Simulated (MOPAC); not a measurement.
**AM1 run of GeH2SO (SMILES [OH][Ge][SH])**

What is the vertical ionisation energy of GeH2SO at AM1? 

Program for the calculation: MOPAC 23.2.5.

5 further runs of the same task are left out: 5 set aside as unsound or not needed.

## Step 1: The structure to begin with

GeH2SO: 5 atoms, total charge 0, spin state singlet. SMILES: `[OH][Ge][SH]`. Geometry: optimised at AM1. This is one conformer, not always the lowest.

Bond lengths: O1–Ge2 1.816 Å, Ge2–S3 2.301 Å, O1–H4 0.956 Å, S3–H5 1.330 Å. Angles: O1–Ge2–S3 99.6°, Ge2–O1–H4 109.1°, Ge2–S3–H5 101.2°.

## Step 2: Vibrational wavenumbers at AM1

File job.mop:

```
am1 thermo(298,398,100) force threads=1 aux(precision=6)
GeH2OS frequencies
[OH][Ge][SH]
O -1.396120 1 -1.033879 1 0.412915 1
Ge -0.921654 1 0.624306 1 -0.156795 1
S 1.364850 1 0.371433 1 -0.211385 1
H -0.607280 1 -1.558903 1 0.537392 1
H 1.748420 1 1.577483 1 -0.620882 1
```

Run with:

```console
$ mopac job.mop
```

job.out:

```text
MOPAC v23.2.5
AM1 CALCULATION RESULTS
[...]
           Empirical Formula: H2 O Ge S  =     5 atoms
      MOLECULAR POINT GROUP   :   Cs
[...]
 DIPOLE           X         Y         Z       TOTAL
 POINT-CHG.     2.889    -4.374    -0.005     5.242
 HYBRID        -1.374     3.171    -0.004     3.456
 SUM            1.515    -1.202    -0.008     1.934
          GRADIENT NORM =   0.04929
[...]
          ZERO POINT ENERGY      13.059 KCAL/MOL
[...]
 FREQUENCY           144.25         O 1 -- Ge2         +85.1% (408.6%)      1.5%
[...]
 FREQUENCY           212.29         S 3 -- H 5         +98.4% ( 96.9%)      0.0%
[...]
 FREQUENCY           760.90         O 1 -- Ge2         +61.1% (104.7%)     99.9%
[...]
 FREQUENCY          1032.00         O 1 -- H 4         +96.4% ( 99.5%)      1.4%
[...]
 FREQUENCY          2051.52         S 3 -- H 5         +99.9% (100.0%)    100.0%
[...]
 FREQUENCY          3525.49         O 1 -- H 4         +99.6% (100.0%)     99.9%
[...]
   TEMP. (K)   PARTITION FUNCTION   H.O.F.    ENTHALPY  HEAT CAPACITY ENTROPY
                                   KCAL/MOL   CAL/MOLE    CAL/K/MOL  CAL/K/MOL
 298.00  VIB.     0.4645D+01                  1312.0258     8.7516     7.4546
         ROT.     0.8167D+05                   888.2803     2.9808    25.4569
         INT.     0.3793D+06                  2200.3061    11.7324    32.9115
         TRA.     0.1313D+28                  1480.4672     4.9680    40.3247
         TOT.                      -34.535    3680.7732    16.7004    73.2362
 298.00  VIB.     0.4645D+01                  1312.0258     8.7516     7.4546
         ROT.     0.8167D+05                   888.2803     2.9808    25.4569
[...]
           FORCE CONSTANT IN CARTESIAN COORDINATES (Millidynes/A)
    ATOM   CHEMICAL       X               Y               Z
   NUMBER   SYMBOL  FORCE CONSTANT  FORCE CONSTANT  FORCE CONSTANT
      1       O        5.395610        6.435883        0.161712
      2      Ge        4.854259        2.163164        0.053895
      3       S        2.675388        2.126019        0.044331
      4       H        1.439394        6.113390        0.096061
      5       H        2.421056        0.204767        0.025094
[...]
 * JOB ENDED NORMALLY *
[...]
```

Run time: 0.1 s. Hardware: 1 thread of AMD EPYC 7R43 (Zen 3), shared host.

## Step 3: The doublet cation: the energy at AM1

File input.mop:

```
DISP CHARGE=1 UHF 1SCF AM1 AUX(PRECISION=9) THREADS=1
GeH2OS

O -1.396120 1 -1.033879 1 0.412915 1
Ge -0.921654 1 0.624306 1 -0.156795 1
S 1.364850 1 0.371433 1 -0.211385 1
H -0.607280 1 -1.558903 1 0.537392 1
H 1.748420 1 1.577483 1 -0.620882 1
```

Run with:

```console
$ mopac input.mop
```

input.out:

```text
MOPAC v23.2.5
AM1 CALCULATION RESULTS
[...]
           Empirical Formula: H2 O Ge S  =     5 atoms
      MOLECULAR POINT GROUP   :   Cs
[...]
     SCF FIELD WAS ACHIEVED
[...]
                              SUM =        164.31466 KCAL/MOL = FINAL HEAT OF FORMATION
          TOTAL ENERGY            =       -616.06959 EV
          ELECTRONIC ENERGY       =      -1278.53073 EV
          CORE-CORE REPULSION     =        662.46114 EV
          COSMO AREA              =        109.64 SQUARE ANGSTROMS
          COSMO VOLUME            =         99.32 CUBIC ANGSTROMS
          IONIZATION POTENTIAL    =         15.220322 EV
          ALPHA SOMO LUMO (EV)    =        -15.270 -8.226
          BETA  SOMO LUMO (EV)    =        -15.220 -8.134
          NO. OF ALPHA ELECTRONS  =          9
          NO. OF BETA  ELECTRONS  =          8
          MOLECULAR WEIGHT        =        122.6652         POINT GROUP:  Cs
[...]
                             CARTESIAN COORDINATES
   1    O       -1.396120000    -1.033879000     0.412915000
   2   Ge       -0.921654000     0.624306000    -0.156795000
   3    S        1.364850000     0.371433000    -0.211385000
   4    H       -0.607280000    -1.558903000     0.537392000
   5    H        1.748420000     1.577483000    -0.620882000
           Empirical Formula: H2 O Ge S  =     5 atoms
      MOLECULAR POINT GROUP   :   Cs
[...]
              NET ATOMIC CHARGES AND DIPOLE CONTRIBUTIONS
  ATOM NO.   TYPE          CHARGE      No. of ELECS.   s-Pop       p-Pop
    1          O          -0.497529        6.4975     1.87561     4.62192
    2         Ge           1.285944        2.7141     1.13723     1.57682
    3          S          -0.188103        6.1881     1.93052     4.25759
    4          H           0.269180        0.7308     0.73082
    5          H           0.130507        0.8695     0.86949
 DIPOLE           X         Y         Z       TOTAL
 POINT-CHG.    -1.543     3.371    -1.003     3.840
 HYBRID         0.277     0.029    -0.022     0.279
 SUM           -1.266     3.400    -1.025     3.770
[...]
                    (S**2)  =    0.759642
[...]
 * JOB ENDED NORMALLY *
[...]
```

Wall time 0.06 s (1 thread of AMD EPYC 7R43 (Zen 3), shared host).

## Step 4: What came out

At AM1:

| quantity | value |
| --- | --- |
| run 2, AM1: heat of formation | -34.5 kcal/mol |
| run 2, AM1: lowest harmonic wavenumber | 144 cm⁻¹ |
| run 2, AM1: highest harmonic wavenumber | 3525 cm⁻¹ |
| run 2, AM1: zero-point energy | 54.6 kJ/mol |
| doublet cation: total energy | -22.64014 Eh |
| doublet cation: HOMO energy (over α and β) | -15.22 eV |
| doublet cation: LUMO energy (over α and β) | -8.23 eV |
| doublet cation: heat of formation | 164.3 kcal/mol |
| doublet cation: ⟨S²⟩ | 0.760 |
| vertical ionisation energy (to the doublet cation) | 8.623 eV |

The vertical ionisation energy comes to 8.62 eV (199 kcal/mol). All 9 modes (run 2, AM1) are real, so the shape is a minimum at this level.
